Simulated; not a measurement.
# MnI2: a trial structure relaxed, part 3 of 4

Aim: relax MnI2 from this start, CaC2 type (I4/mmm, No. 139), and see where it ends.

DFT PBE, scalar-relativistic, plane waves, PAW.

## 5. Changed: xc pbesol, hubbard.sites [{species: Mn, l: d, u_eff: 8.0}], hubbard.double_counting fll

The input, input.yaml:

```yaml
crystal:
  lattice:
    - [-3.4471596349, 3.4471596349, 4.6379568081]
    - [3.4471596349, -3.4471596349, 4.6379568081]
    - [3.4471596349, 3.4471596349, -4.6379568081]
  atoms:
    - { symbol: Mn, position: [0.0, 0.0, 0.0], spin: 4.65 }
    - { symbol: I, position: [0.7293506653, 0.7293506653, 0.0] }
    - { symbol: I, position: [0.2706493347, 0.2706493347, 0.0] }
basis:
  ecutwfc: 420
kpoints:
  mp_grid: { grid: [6, 6, 6] }
hamiltonian:
  xc: pbesol
  hubbard: { sites: [{ species: Mn, l: d, u_eff: 8.0 }], double_counting: fll }
scf:
  occupations: { method: gaussian, width: 0.02 }
output:
  forces: true
  eigenvalues: true
  stress: true
magnetization:
  spin_polarized: true
```

Command:

```
dft run input.yaml --threads 1 --pin off --max-ram 2560MiB --backend cpu --events-out ev --progress --plain --runs-dir out
```

Log:

```text
Warning: RAYON_NUM_THREADS=1 ignored (pool sized by the plan → 1); use --threads N
Mn: projections on atomic orbitals take those of the free atom [Ne] 3s2 3p6 3d5 4s2, of charge +0.00 (hamiltonian.pseudopotentials.projection_atoms); the dataset's partial waves leave at most 9.0e-7 of an orbital's norm unspanned inside its sphere
I: projections on atomic orbitals take those of the free atom [Kr] 4d10 5s2 5p5, of charge +0.00 (hamiltonian.pseudopotentials.projection_atoms); the dataset's partial waves leave at most 9.4e-6 of an orbital's norm unspanned inside its sphere
Engine: dft, aarch64-unknown-linux-gnu
Pseudopotentials: kind: paw
Pseudopotential: Mn, paw, valence charge 15, recommended cutoff 420 eV (normal), Mn.paw
Pseudopotential: I, paw, valence charge 17, recommended cutoff 420 eV (normal), I.paw
Functional definition: PBEsol
  exchange = pbesol_x
  correlation = pbesol_c
Crystal: 3 atoms, lattice volume = 220.450 Å³
Basis set: ecut = 420 eV, 4347 PW (Γ), exchange–correlation on 90×90×90 points (8 copies of the dense FFT grid, shifted against one another)
Bands: 33, of which v1, the nominal top of the filled ones, is band 25 counted from 1 (24 counted from 0)
Symmetry: 16 space group operations
Space group: I4/mmm (ITA 139), of the structure as read, at distance tolerance 6.0e-5 Å
Magnetic group: BNS 139.531 (UNI 1191), of the structure as read, at distance tolerance 6.0e-5 Å
k-points: 30 of 216
Non-local potential: Mn, projectors of the file, l = 0: 3, l = 1: 2, l = 2: 3, l = 3: 1
Non-local potential: I, projectors of the file, l = 0: 2, l = 1: 2, l = 2: 2, l = 3: 2
PAW form: soft (Blöchl's): semilocal exchange-correlation on the pseudo side does not see the compensation charge
PAW frozen core: Mn, regenerated for the run's functional, and the local potential with it (the file was generated under x = pbe(κ = 0.804, μ = 0.2195149727645171), c = pbe(β = 0.06672455060314922))
PAW frozen core: I, regenerated for the run's functional, and the local potential with it (the file was generated under x = pbe(κ = 0.804, μ = 0.2195149727645171), c = pbe(β = 0.06672455060314922))
PAW one-centre angular grid: Mn, 590 points (default); XC on 64 Gauss nodes
PAW one-centre angular grid: I, 590 points (default); XC on 64 Gauss nodes
Initial density: superposition of atomic densities (chi_scale 0.1, normalization cell, long waves kept (reshape's long-wave potential 0.02 eV rms))
Starting moments: Σ|m| = 4.65 μB on 1 of 3 sites
Initial wavefunctions: pseudopotential atomic-orbital guess
Functional: x = pbesol(κ = 0.804, μ = 0.12345679012345678), c = pbesol(β = 0.046)
SCF iter   1: F=—  HF=-18732.056445 eV  |F-HF|=—  |Δ(HF+E_count)|=         —  Δρ=2.38e-2 (↑2.38e-2 ↓1.62e-2)  dr2=3.81e0  dr2_m=1.54e-1  M=5.000 μB ∫|m|=5.125 μB  β_m=1.00  ethr=3.10e-3  ⟨swp⟩=9.1  Hψ=10080  notcnv=0
preconditioner: auto → Resta (q_TF=auto, 2.123 Å⁻¹)  ε∞=2.4  [insulator: Δε(μ)=1.368 eV  Ē_g=9.697 eV  σ=0.020 eV  W_gap=1.00  n_scr=26 (ndim 8)  ℏωp=11.5 eV  f_vac=0.419  D(μ)=0.00/eV (n_scr^D=0)  ε∞_Penn≈2.4]
spin=Collinear: Resta preconditioning applied to the charge; magnetization (m = ρ↑ − ρ↓) channel mixes plain (no charge-response kernel on spin).
SCF iter   2: F=—  HF=-18731.536442 eV  |F-HF|=—  |Δ(HF+E_count)|=   5.20e-1  Δρ=8.54e-3 (↑8.54e-3 ↓6.35e-3)  dr2=5.30e-1  dr2_m=1.82e-2  M=5.000 μB ∫|m|=5.195 μB  β_m=1.00  ethr=3.10e-3  ⟨swp⟩=3.5  Hψ=4301  notcnv=0  defer=119
SCF iter   3: F=—  HF=-18731.536104 eV  |F-HF|=—  |Δ(HF+E_count)|=   3.38e-4  Δρ=3.92e-3 (↑3.92e-3 ↓3.27e-3)  dr2=1.24e-1  dr2_m=2.26e-3  M=5.000 μB ∫|m|=5.229 μB  β_m=1.00  ethr=1.08e-3  ⟨swp⟩=3.1  Hψ=3022  notcnv=0  defer=119
SCF iter   4: F=—  HF=-18731.595832 eV  |F-HF|=—  |Δ(HF+E_count)|=   5.97e-2  Δρ=1.08e-3 (↑9.80e-4 ↓1.08e-3)  dr2=1.86e-2  dr2_m=1.52e-4  M=5.000 μB ∫|m|=5.257 μB  β_m=1.00  ethr=2.53e-4  ⟨swp⟩=3.4  Hψ=3842  notcnv=0  defer=120
SCF iter   5: F=—  HF=-18731.625238 eV  |F-HF|=—  |Δ(HF+E_count)|=   2.94e-2  Δρ=6.93e-4 (↑6.93e-4 ↓5.78e-4)  dr2=2.29e-3  dr2_m=3.36e-5  M=5.000 μB ∫|m|=5.271 μB  β_m=0.30  ethr=3.79e-5  ⟨swp⟩=3.4  Hψ=3471  notcnv=0  defer=120
Mixer restart at iter 5: flushing history
spin-set hold released at iteration 5 (site moments contracting): the magnetisation degrees of freedom join the quasi-Newton model from the next iteration; the mixer history was flushed
SCF iter   6: F=—  HF=-18731.637476 eV  |F-HF|=—  |Δ(HF+E_count)|=   1.22e-2  Δρ=4.20e-4 (↑4.20e-4 ↓3.87e-4)  dr2=1.23e-3  dr2_m=1.52e-5  M=5.000 μB ∫|m|=5.272 μB  β_m=0.64  ethr=4.68e-6  ⟨swp⟩=2.1  Hψ=3265  notcnv=0  defer=120
SCF iter   7: F=—  HF=-18731.651043 eV  |F-HF|=—  |Δ(HF+E_count)|=   1.36e-2  Δρ=3.39e-4 (↑3.39e-4 ↓1.50e-4)  dr2=4.07e-4  dr2_m=2.53e-5  M=5.000 μB ∫|m|=5.276 μB  β_m=0.56  ethr=2.50e-6  ⟨swp⟩=2.9  Hψ=3855  notcnv=0  defer=120
SCF iter   8: F=—  HF=-18731.651055 eV  |F-HF|=—  |Δ(HF+E_count)|=   1.19e-5  Δρ=5.07e-5 (↑5.07e-5 ↓5.05e-5)  dr2=5.12e-5  dr2_m=1.59e-6  M=5.000 μB ∫|m|=5.276 μB  β_m=0.78  ethr=8.31e-7  ⟨swp⟩=2.0  Hψ=3982  notcnv=0  defer=120
SCF iter   9: F=—  HF=-18731.651197 eV  |F-HF|=—  |Δ(HF+E_count)|=   1.42e-4  Δρ=1.63e-5 (↑1.63e-5 ↓1.50e-5)  dr2=6.06e-6  dr2_m=5.02e-8  M=5.000 μB ∫|m|=5.277 μB  β_m=0.89  ethr=1.04e-7  ⟨swp⟩=2.0  Hψ=2733  notcnv=0  defer=120
SCF iter  10: F=—  HF=-18731.651218 eV  |F-HF|=—  |Δ(HF+E_count)|=   2.10e-5  Δρ=3.17e-6 (↑3.02e-6 ↓3.17e-6)  dr2=1.04e-7  dr2_m=5.09e-9  M=5.000 μB ∫|m|=5.277 μB  β_m=0.93  ethr=1.24e-8  ⟨swp⟩=2.0  Hψ=2638  notcnv=0  defer=120
SCF iter  11: F=-18731.651218 eV  HF=-18731.651218 eV  |F-HF|=2.25e-8  |Δ(HF+E_count)|=   4.53e-7  Δρ=1.41e-6 (↑1.41e-6 ↓1.34e-6)  dr2=1.87e-8  dr2_m=4.22e-10  M=5.000 μB ∫|m|=5.277 μB  ethr=2.04e-10  ⟨swp⟩=13.8  Hψ=9795  notcnv=0
SCF 1 converged in 11 iterations: F = -18731.651218 eV  dr2 = 1.87e-8
SCF converged after 11 iterations
Magnetization: 5.0000 μB (27.0000 up, 22.0000 down)
Absolute magnetization: 5.2772 μB (∫|ρ↑−ρ↓|, with the PAW one-centre terms)
Spin contamination: 0.0329 ħ² per cell (⟨S²⟩ above its minimum at these occupations)
Per-site moments (μB) at R_I (Å): [(4.538385287435771, 1.0355894376956705), (-0.034193651533826155, 1.0355894376956705), (-0.034193651533826384, 1.0355894376956707)]
Free energy (F): -18731.651218 eV
Harris-Foulkes:  -18731.651218 eV  (|F-HF|=2.25e-8)
Internal energy: -18731.651218 eV  (E = F + TS)
E sigma→0 (E₀):  -18731.651218 eV
Fermi energy:    0.797205 eV
--- Per-component energies (eV) ---
  E_band       = -1440.061322
  E_kinetic    = 670.700646
  E_local      = -9290.907660  (includes V_loc(G=0)·N_el)
  E_nonlocal   = 77.055169
  E_hartree    = 4327.802596
  E_xc         = -360.353235
  E_vxc        = -392.643429  (∫ρ·V_xc dr)
  E_hubbard    = 0.608835  (on-site DFT+U / exact-exchange correction)
  E_vhub       = -19.231272  (the Hubbard potential's part of the band-sum identity)
  E_paw        = -10749.875824  (= ΣΔE_a)
  E_vpaw       = -1140.646373  (= ΣTr[D̂ρ^β])
  E_aug_tail   = 0.000034  (compensation charges beyond the density's cutoff)
  E_ewald      = -3407.675714
  E_core_change = 0.993934  (= ΣΔE_core)
  E_smearing   = -0.000000  (= −TS)
  E_closure    = 0.000000  (closes the sum)
  Σ components = -18731.651218   (vs F -18731.651218, Δ=0.00e0)
--- Forces (eV/Å), atoms counted from 1 ---
  atom   1  Mn    -0.00000000     0.00000000     0.00000000
  atom   2  I      0.00000000     0.00000000    -0.65443008
  atom   3  I      0.00000000     0.00000000     0.65443008
  max |Σ_I F_I| component: 9.86e-32 eV/Å
--- Stress (GPa, compression-positive) ---
       -0.087504       0.000000      -0.000000
        0.000000      -0.087504      -0.000000
        0.000000       0.000000       2.050856
  P = ⅓ Tr σ = 0.6253 GPa (6.253 kbar)
--- Band table (eV; the first three rows and the last of 60) ---
  k-point 0 ↑: bands = ["-82.9594", "-51.8606", "-51.8606", "-51.7065", "-43.8896", "-43.8848", "-43.8349", "-43.8349", "-43.8344", "-43.8344", "-43.7208", "-43.7208", "-43.7208", "-43.7207", "-12.0645", "-11.4495", "-8.1904", "-8.1904", "-8.1310", "-8.1304", "-7.8507", "-3.0756", "-1.9017", "-1.1241", "-1.1241", "-1.0614", "-1.0614", "2.1595", "3.5178", "3.5178", "5.2251", "6.3824", "6.4135"]
  k-point 1 ↑: bands = ["-82.9594", "-51.8606", "-51.8606", "-51.7065", "-43.8896", "-43.8848", "-43.8349", "-43.8349", "-43.8344", "-43.8344", "-43.7208", "-43.7208", "-43.7207", "-43.7207", "-12.0572", "-11.4592", "-8.1906", "-8.1888", "-8.1310", "-8.1303", "-7.8446", "-3.1093", "-1.8867", "-1.2759", "-1.1510", "-1.0425", "-0.9938", "2.3065", "3.3982", "3.7246", "5.4897", "6.5830", "6.7012"]
  k-point 2 ↑: bands = ["-82.9594", "-51.8606", "-51.8606", "-51.7065", "-43.8896", "-43.8848", "-43.8349", "-43.8349", "-43.8344", "-43.8344", "-43.7208", "-43.7208", "-43.7207", "-43.7207", "-12.0424", "-11.4782", "-8.1912", "-8.1860", "-8.1311", "-8.1299", "-7.8315", "-3.1725", "-1.8560", "-1.6478", "-1.2032", "-1.0041", "-0.7076", "2.5912", "3.1945", "4.1534", "6.0142", "6.7831", "7.4334"]
  k-point 29 ↓: bands = ["-77.9573", "-46.9217", "-46.9217", "-46.8087", "-43.9041", "-43.8967", "-43.8477", "-43.8477", "-43.8476", "-43.8476", "-43.7210", "-43.7210", "-43.7210", "-43.7209", "-11.6199", "-11.5410", "-3.3194", "-1.6636", "-1.6071", "-1.6071", "-0.9091", "-0.9091", "2.8913", "4.0582", "4.0582", "4.3141", "4.4083", "5.0688", "5.4140", "5.4491", "5.6498", "5.6498", "6.9644"]
Occupation matrices written to <dir>
```

It took 30 s on 1 thread of Arm Neoverse V1, shared host; peak memory 0.73 GiB.

| run | ending | energy change | pressure (GPa) | gap (eV) | abs. moment (μB) | force (eV/Å) | cycles | time |
| --- | --- | --- | --- | --- | --- | --- | --- | --- |
| step 4 | converged | - | 0.0 | 1.61 | 5.13 | 0.00 | - | 2.4 min |
| variant | converged | not comparable | 0.6 | 2.69 | 5.28 | 0.65 | 11 | 30 s |

A change of functional puts the total energy on another scale; the pressure goes from 0.0 to 0.6 GPa, the gap on the mesh goes from 1.61 to 2.69 eV, the absolute moment goes from 5.13 to 5.28 μB and the largest force goes from 0.00 to 0.65 eV/Å. The Hubbard U changed too.

## 6. Second relaxation

The input, input.yaml:

```yaml
crystal:
  lattice:
    - [-3.4471596349, 3.4471596349, 4.6379568081]
    - [3.4471596349, -3.4471596349, 4.6379568081]
    - [3.4471596349, 3.4471596349, -4.6379568081]
  atoms:
    - { symbol: Mn, position: [0.0, 0.0, 0.0], spin: 4.66 }
    - { symbol: I, position: [0.7293506653, 0.7293506653, 0.0] }
    - { symbol: I, position: [0.2706493347, 0.2706493347, 0.0] }
basis:
  ecutwfc: 420
kpoints:
  mp_grid: { grid: [6, 6, 6] }
hamiltonian:
  xc: pbe
scf:
  occupations: { method: gaussian, width: 0.02 }
output:
  forces: true
  stress: true
  eigenvalues: true
  populations: true
magnetization:
  spin_polarized: true
relax:
  adjacent_minimum: "off"
  f_tol: 0.01
  max_steps: 80
  cell: { stress_tol: 0.05 }
```

Command:

```
dft run input.yaml --threads 1 --pin off --max-ram 2560MiB --backend cpu --events-out ev --progress --plain --runs-dir out
```

Log, shortened:

```text
Warning: RAYON_NUM_THREADS=1 ignored (pool sized by the plan → 1); use --threads N
[...]
[... 4 set-up lines as earlier in the session ...]
[...]
Crystal: 3 atoms, lattice volume = 220.450 Å³
[...]
    - [-3.4471596349, 3.4471596349, 4.6379568081]
    - [3.4471596349, -3.4471596349, 4.6379568081]
    - [3.4471596349, 3.4471596349, -4.6379568081]
  atoms:
    - { symbol: Mn, position: [0.0, 0.0, 0.0] }
    - { symbol: I, position: [0.7293506653, 0.7293506653, 0.0] }
    - { symbol: I, position: [0.2706493347, 0.2706493347, 0.0] }
--- Löwdin populations: 3 sites ---
  site symbol       q [e]    m [muB]
     0     Mn     13.9931     4.7426
     1      I     17.4291     0.1162
     2      I     17.4291     0.1162
  spilling = 0.003033 (of n_electrons = 49.000000)
```

Wall time 58 s (1 thread of Arm Neoverse V1, shared host); peak memory 0.67 GiB.

The steps of the relaxation:

```
step  energy from step 1 (eV/cell)  largest force component (eV/Å)  pressure (GPa)  volume (Å³)
   1                        0.0000                          0.0021            0.00       220.45
   2                        0.0000                          0.0021            0.00       220.45
```

Step 1 is the start. Step 2 repeats the geometry before it on a plane-wave basis chosen anew for that cell, so its energy need not be comparable with the rows above.

Lengths and angles in the start's conventional setting:

|  | before | after | change |
| --- | --- | --- | --- |
| a (Å) | 6.894 | 6.894 | 0.0 % |
| b (Å) | 6.894 | 6.894 | 0.0 % |
| c (Å) | 9.276 | 9.276 | 0.0 % |
| volume (Å³/atom) | 73.48 | 73.48 | 0.0 % |
| shortest distance (Å) | 2.511 | 2.511 | 0.0 % |
| space group (0.01 Å) | I4/mmm | I4/mmm | same |

The run keeps the 16 symmetry operations of the start, so it could not have lowered the symmetry.

Site by site:

| atom | moment in the atom's sphere (μB) | Löwdin electrons |
| --- | --- | --- |
| Mn1 | 4.23 | 13.99 |
| I2 | 0.03 | 17.43 |
| I3 | 0.03 | 17.43 |

[end of part 3 of 4]
